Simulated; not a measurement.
# CeHfO4: the cost of one run

Method: DFT PBE, scalar-relativistic, plane waves, PAW.

## (1) The structure to begin with

Symmetry: Pc, No. 7, monoclinic system. The conventional cell has a = 5.516 Å, b = 5.485 Å, c = 5.720 Å, α = 90.00°, β = 90.00°, γ = 90.00°. Ce (site symmetry 1) has 7 O at 2.22 to 2.44 Å in its first shell of neighbours. Around Hf (site symmetry 1) lie 7 O at 2.22 to 2.44 Å. O (site symmetry 1) has 2 Ce at 2.22 to 2.32 Å and 1 Hf at 2.34 Å in its first shell of neighbours. O (site symmetry 1) has 2 Hf at 2.22 to 2.32 Å and 1 Ce at 2.34 Å in its first shell of neighbours. O (site symmetry 1) is surrounded by 2 Hf at 2.31 to 2.43 Å and 2 Ce at 2.34 to 2.44 Å. Around O (site symmetry 1) lie 2 Ce at 2.31 to 2.43 Å and 2 Hf at 2.34 to 2.44 Å.

As a file:

```cif
data_structure
_symmetry_space_group_name_H-M 'P 1'
_symmetry_Int_Tables_number 1
_cell_length_a 5.5156
_cell_length_b 5.4850
_cell_length_c 5.7203
_cell_angle_alpha 90.000
_cell_angle_beta 90.000
_cell_angle_gamma 90.000
_cell_volume 173.06
loop_
_atom_site_label
_atom_site_type_symbol
_atom_site_fract_x
_atom_site_fract_y
_atom_site_fract_z
_atom_site_occupancy
Ce1 Ce 0.24144 0.73252 0.53301 1
Ce2 Ce 0.24144 0.26748 0.03301 1
Hf1 Hf 0.74144 0.73252 0.96699 1
Hf2 Hf 0.74144 0.26748 0.46699 1
O1 O 0.37927 0.92865 0.86787 1
O2 O 0.87927 0.92865 0.63213 1
O3 O 0.49229 0.53988 0.23395 1
O4 O 0.99229 0.53988 0.26605 1
O5 O 0.99229 0.46012 0.76605 1
O6 O 0.49229 0.46012 0.73395 1
O7 O 0.37927 0.07135 0.36787 1
O8 O 0.87927 0.07135 0.13213 1
```

The start is an ordering of an alloy on its end members' structure types: elements ordered on the sites of the HfO2 type, Hf/Ce on Hf (Pc, No. 7).

## (2) Probe: one point on a coarse mesh

input.yaml reads:

```yaml
crystal:
  lattice:
    - [5.51559707, 0.0, 0.0]
    - [0.0, 5.48499617, 0.0]
    - [0.0, 0.0, 5.72029745]
  atoms:
    - { symbol: Ce, position: [0.24144036, 0.73252082, 0.53300601] }
    - { symbol: Ce, position: [0.24144036, 0.26747918, 0.03300601] }
    - { symbol: Hf, position: [0.74144036, 0.73252082, 0.96699399] }
    - { symbol: Hf, position: [0.74144036, 0.26747918, 0.46699399] }
    - { symbol: O, position: [0.37926725, 0.9286454, 0.86787254] }
    - { symbol: O, position: [0.87926725, 0.9286454, 0.63212746] }
    - { symbol: O, position: [0.4922924, 0.53988305, 0.23394853] }
    - { symbol: O, position: [0.9922924, 0.53988305, 0.26605147] }
    - { symbol: O, position: [0.9922924, 0.46011695, 0.76605147] }
    - { symbol: O, position: [0.4922924, 0.46011695, 0.73394853] }
    - { symbol: O, position: [0.37926725, 0.0713546, 0.36787254] }
    - { symbol: O, position: [0.87926725, 0.0713546, 0.13212746] }
basis:
  ecutwfc: 420
kpoints:
  mp_grid: { grid: [4, 4, 4] }
hamiltonian:
  xc: pbe
scf:
  occupations: { method: gaussian, width: 0.1 }
  lower_state_search: "off"
output:
  forces: true
  stress: true
  eigenvalues: true
```

On the command line:

```sh
$ dft run input.yaml --threads 4 --pin off --max-ram 8192MiB --backend cpu --events-out ev --progress --plain --runs-dir out
```

What time and memory should one allow on 4 threads of Intel Xeon Platinum 8488C (Sapphire Rapids), shared host?

About 13 s, with a peak of 0.77 GiB.
